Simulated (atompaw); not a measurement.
# Pseudopotential generation for Ta: PAW (atompaw), PBEsol

Task: generate the file, and judge it by its logarithmic derivatives, its ghosts and its cutoff.

Program: atompaw 4.2.0.5. Reference atom: PBEsol, scalar-relativistic, spherical and spin-unpolarised. All values are calculated.

### 1 The atom and the settings

The settings as typed:

```json
{"element": "tantalum (Ta, Z = 73)", "type": "PAW", "frozen core": "[Kr] 4d10", "valence charge": "27", "reference configuration": "4f14 5s2 5p6 5d3 6s2 6p0", "partial waves": "5s (bound): rc 1.95 bohr; 6s (bound): rc 1.50 bohr; 5p (bound): rc 2.10 bohr; 6p (bound, empty): rc 2.50 bohr; 5d (bound): rc 2.50 bohr; 5d channel at 0.4 Ry: rc 2.50 bohr; 4f (bound): rc 1.15 bohr; 4f channel at 2.95 Ry: rc 1.15 bohr", "local potential": "bessel scheme, radius 1.95 bohr", "core correction": "smooth core density matched at 1.60 bohr", "augmentation charge": "besselshape compensation charge, radius 2.30 bohr; PAW radius 2.50 bohr; waves and projectors: custom rrkj gramschmidtortho"}
```

### 2 Generating the potential

The input, Ta.input:

```
Ta 73
GGA-PBESOL scalarrelativistic loggrid 2001 logderivrange -7 5 301
6 6 5 4 0 0
6 1 0
5 2 3
0 0 0
c
c
c
c
v
v
c
c
c
v
v
c
c
v
v
3
2.50 2.30 1.95 1.60
n
n
y
0.4
n
y
2.95
n
custom rrkj gramschmidtortho besselshape
bessel
1.95
1.50
2.10
2.50
2.50
2.50
1.15
1.15
PWSCFOUT
UPFDX 0.0125d0 UPFXMIN -7.d0 UPFZMESH 73.d0
END
```

Launch:

```bash
$ atompaw < Ta.input > Ta.log
```

What the program wrote to the file Ta (summary file):

```text
 Completed calculations for Ta (AE)

 Exchange-correlation type: GGA, Perdew-Burke-Ernzerhof modified (PBEsol)

 Radial integration grid is logarithmic 
 r0 =   9.3554737E-05 h =   6.8294958E-03   n =      2001 rmax =   8.0000000E+01

 Scalar relativistic calculation

 AEatom converged in  47 iterations
   nz     =  73.00
   delta  =       1.305208311688E-14

 All Electron Orbital energies:         
  n  l      occupancy      energy
  1  0      2.0000000E+00 -4.9499068E+03
  2  0      2.0000000E+00 -8.5046445E+02
  3  0      2.0000000E+00 -1.9480984E+02
  4  0      2.0000000E+00 -3.9694722E+01
  5  0      2.0000000E+00 -5.3677300E+00
  6  0      2.0000000E+00 -4.0209352E-01
  2  1      6.0000000E+00 -7.4533350E+02
  3  1      6.0000000E+00 -1.6354730E+02
  4  1      6.0000000E+00 -2.9439541E+01
  5  1      6.0000000E+00 -2.8970571E+00
  6  1      0.0000000E+00 -1.0022811E-01
  3  2      1.0000000E+01 -1.2706825E+02
  4  2      1.0000000E+01 -1.6318987E+01
  5  2      3.0000000E+00 -2.6611293E-01
  4  3      1.4000000E+01 -1.8177363E+00

 Total energy
   Total                    :   -31199.81854913252027

 ---
 Completed calculations for Ta (SC)

 Exchange-correlation type: GGA, Perdew-Burke-Ernzerhof modified (PBEsol)

 Radial integration grid is logarithmic 
 r0 =   9.3554737E-05 h =   6.8294958E-03   n =      2001 rmax =   8.0000000E+01

 Scalar relativistic calculation

 SCatom converged in   3 iterations
   nz     =  73.00
   delta  =       6.205324012774E-17

 Valence Electron Orbital energies:         
  n  l      occupancy      energy
   5  0      2.0000000E+00 -5.3677300E+00
   6  0      2.0000000E+00 -4.0209353E-01
   5  1      6.0000000E+00 -2.8970571E+00
   6  1      0.0000000E+00 -1.0022811E-01
   5  2      3.0000000E+00 -2.6611293E-01
   4  3      1.4000000E+01 -1.8177363E+00

 Total energy
   Total                    :   -31199.81854911641858
   Valence                  :    -1219.29718044756669

 PAW parameters: 
       lmax =            3
         rc =    2.5078758304909070     
        irc =         1494
   rc_shape =    2.3105347150828042     
    rc_vloc =    1.9612143828759887     
    rc_core =    1.6088152474348905     
   Vloc: truncated form - Vps(r)=A.sin(qr)/r for r<rc
   Projector type: RRKJ pseudization + Gram-Schmidt ortho.
   Bessel compensation charge shape zeroed at   2.3105E+00

 Number of basis functions     8
 No.   n  nodes  l      Energy         Cp coeff         Occ
  1    5    4    0   -0.5367730E+01  0.1000000E+01  0.2000000E+01
  2    6    5    0   -0.4020935E+00  0.5074196E+00  0.2000000E+01
  3    5    3    1   -0.2897057E+01  0.1000000E+01  0.6000000E+01
  4    6    4    1   -0.1002281E+00  0.9861522E+00  0.0000000E+00
  5    5    2    2   -0.2661129E+00  0.1000000E+01  0.3000000E+01
  6  999    3    2    0.4000000E+00  0.2166125E-01  0.0000000E+00
  7    4    0    3   -0.1817736E+01  0.1000000E+01  0.1400000E+02
  8  999    1    3    0.2950000E+01  0.1132085E+01  0.0000000E+00

 Eigenvalues of overlap operator (in the basis of projectors):
    1        5.34209421E-02
    2        3.34795874E-01
    3        8.42440047E-01
    4        2.08554474E+00
    5        3.87040631E+00
    6        9.40943275E+00
    7        4.45468669E+01
    8        2.39481234E+02

 Orbital leakage outside PAW augmentation regions
   orb  is_core?  %out_of_sphere
   1 0    T           0.00
   2 0    T           0.00
   3 0    T           0.00
   4 0    T           0.00
   5 0    F           0.24
   6 0    F          73.71
   2 1    T           0.00
   3 1    T           0.00
   4 1    T           0.00
   5 1    F           1.66
   6 1    F          93.47
   3 2    T          -0.00
   4 2    T           0.00
   5 2    F          32.26
   4 3    F           0.10

 Summary of PAW energies
   Total valence energy     :  -1219.30104814580113
   Smooth energy            :    143.25768633174658
   One center               :  -1362.55873447754766
   Smooth kinetic           :    135.12470925610236
   Vloc energy              :     21.75411904487413
   Smooth exch-corr         :    -21.90160484742139
   One-center xc            :   -598.96331552868025
```

It took 43 s on 1 thread of Intel Xeon Platinum 8259CL at 2.50GHz, shared host.

Partial waves on a coarse radial grid (AE all-electron, PS pseudo):

| r (bohr) | 6s AE | 6s PS |
| --- | --- | --- |
| 0.096 | -0.0248 | -0.1087 |
| 0.192 | -0.0828 | -0.2102 |
| 0.288 | 0.1224 | -0.2979 |
| 0.385 | 0.1756 | -0.3671 |
| 0.481 | 0.0738 | -0.4128 |
| 0.577 | -0.0741 | -0.4343 |
| 0.673 | -0.1978 | -0.4316 |
| 0.769 | -0.2712 | -0.4067 |
| 0.865 | -0.2929 | -0.3624 |
| 0.962 | -0.2715 | -0.3016 |
| 1.058 | -0.2194 | -0.2295 |
| 1.154 | -0.1475 | -0.1493 |
| 1.250 | -0.0648 | -0.0644 |
| 1.346 | 0.0219 | 0.0222 |
| 1.442 | 0.1077 | 0.1077 |
| 1.538 | 0.1893 | 0.1893 |
| 1.635 | 0.2653 | 0.2653 |
| 1.731 | 0.3331 | 0.3331 |
| 1.827 | 0.3929 | 0.3929 |
| 1.923 | 0.4448 | 0.4448 |
| 2.019 | 0.4890 | 0.4890 |
| 2.115 | 0.5258 | 0.5258 |
| 2.212 | 0.5561 | 0.5561 |
| 2.308 | 0.5799 | 0.5799 |
| 2.404 | 0.5980 | 0.5980 |
| 2.500 | 0.6111 | 0.6111 |

### 3 Scattering by logarithmic derivatives

Taken from the files of the generation run. The phase is arctan(r·u′/u) with u = r·R, unwrapped, with energies in Ry. A pole is an energy at which the radial function vanishes at the test radius. The pseudo phase is shifted by a multiple of π to meet the all-electron one at the reference energy. Levels narrower than the energy grid can be missing from the poles. The last column is the largest difference on the grid between −1 and +1 Ry.

```tsv
channel	radius (bohr)	reference (Ry)	poles AE	poles PS	window around the reference with phases within 0.05 rad (Ry)	largest difference near zero (rad)
s	2.51	-0.40	-5.32, 2.98	-5.32, 2.94	the whole range	0.001
p	2.51	-0.10	-2.74, 4.83	-2.74, 4.93	the whole range	0.003
d	2.51	-0.27	0.60	0.60	the whole range	0.000
f	2.51	-1.82	-1.82, 4.31	-1.82, 4.33	the whole range	0.002
```

Phases (rad) along the scan:

| E (Ry) | p AE | p PS | f AE | f PS |
| --- | --- | --- | --- | --- |
| -7.00 | 1.407 | 1.407 | 1.429 | 1.429 |
| -6.52 | 1.399 | 1.399 | 1.424 | 1.424 |
| -6.04 | 1.390 | 1.390 | 1.419 | 1.419 |
| -5.56 | 1.379 | 1.379 | 1.414 | 1.414 |
| -5.08 | 1.366 | 1.366 | 1.408 | 1.408 |
| -4.60 | 1.347 | 1.347 | 1.401 | 1.401 |
| -4.12 | 1.318 | 1.318 | 1.393 | 1.393 |
| -3.64 | 1.258 | 1.259 | 1.383 | 1.384 |
| -3.16 | 0.889 | 0.890 | 1.373 | 1.373 |
| -2.68 | -1.610 | -1.610 | 1.359 | 1.359 |
| -2.20 | -1.744 | -1.744 | 1.338 | 1.338 |
| -1.72 | -1.803 | -1.802 | -1.769 | -1.769 |
| -1.24 | -1.855 | -1.855 | -1.825 | -1.825 |
| -0.76 | -1.919 | -1.919 | -1.858 | -1.857 |
| -0.28 | -2.013 | -2.013 | -1.900 | -1.899 |
| 0.20 | -2.177 | -2.177 | -1.962 | -1.961 |
| 0.68 | -2.527 | -2.526 | -2.065 | -2.063 |
| 1.16 | -3.276 | -3.270 | -2.268 | -2.264 |
| 1.64 | -3.992 | -3.985 | -2.771 | -2.765 |
| 2.12 | -4.317 | -4.311 | -3.719 | -3.716 |
| 2.60 | -4.471 | -4.467 | -4.270 | -4.270 |
| 3.08 | -4.560 | -4.555 | -4.492 | -4.492 |
| 3.56 | -4.618 | -4.613 | -4.607 | -4.606 |
| 4.04 | -4.660 | -4.655 | -4.680 | -4.679 |
| 4.52 | -4.694 | -4.688 | -4.736 | -4.733 |
| 5.00 | -4.722 | -4.716 | -4.785 | -4.780 |

### 4 Cutoff and ghost test in a Bessel basis

This step uses the generator's waves and projectors in a separate script. Basis: spherical Bessel functions vanishing at 20 bohr, q² up to the cutoff; potential fixed at the reference.

All-electron valence levels (Ry): 5s -5.3677, 6s -0.4021, 5p -2.8971, 6p -0.1002, 5d -0.2661, 4f -1.8177. The lowest levels of each channel (Ry) by cutoff; the last column sums, over occupied levels, occupation times the distance from the level at 400 Ry. A positive value at high cutoff is not a bound level.

| cutoff (Ry) | s #1 | s #2 | p #1 | p #2 | d #1 | f #1 | Σ f·Δε (mRy) |
| --- | --- | --- | --- | --- | --- | --- | --- |
| 8 | -5.2714 | -0.3640 | -2.3099 | -0.0990 | -0.1939 | 0.1076 | 30963.0 |
| 21 | -5.3672 | -0.4013 | -2.8964 | -0.1002 | -0.2659 | 0.1076 | 26961.6 |
| 50 | -5.3677 | -0.4021 | -2.8971 | -0.1002 | -0.2661 | -0.7194 | 15377.5 |
| 90 | -5.3677 | -0.4021 | -2.8971 | -0.1002 | -0.2661 | -1.8021 | 219.0 |
| 160 | -5.3677 | -0.4021 | -2.8971 | -0.1002 | -0.2661 | -1.8174 | 4.6 |
| 180 | -5.3677 | -0.4021 | -2.8971 | -0.1002 | -0.2661 | -1.8175 | 3.1 |
| 260 | -5.3677 | -0.4021 | -2.8971 | -0.1002 | -0.2661 | -1.8177 | 0.6 |
| 350 | -5.3677 | -0.4021 | -2.8971 | -0.1002 | -0.2661 | -1.8177 | 0.1 |
| 400 | -5.3677 | -0.4021 | -2.8971 | -0.1002 | -0.2661 | -1.8177 | 0.0 |

The sum stays within 10 mRy from 160 Ry and within 1 mRy from 260 Ry. The sum leaves out empty levels, which can need more. Ghost test: no level below the all-electron spectrum of its channel (s, p, d, f tested).

### 5 Summary of results

| quantity | value |
| --- | --- |
| cutoffs for 10 and 1 mRy, occupied levels | 160 Ry and 260 Ry |
| bound ghosts | none found |
| largest phase difference near zero energy, channels read | 0.003 rad |
| lowest eigenvalue of the overlap (Bessel basis) | 0.230 (s) |
| share of valence orbitals outside the PAW sphere | 5s 0 %, 6s 74 %, 5p 2 %, 6p 93 %, 5d 32 %, 4f 0 % |
| UPF file | written |

It counts as very hard, with 160 Ry needed at the looser tolerance. The slowest occupied level is 4f: taken alone it needs 160 Ry to come within 1 mRy, against 21 Ry for 6s. It is free of bound ghosts as far as tested. Near zero energy the phases of the channels with partial waves agree within 0.003 rad. All of this concerns the isolated atom, not yet a solid.
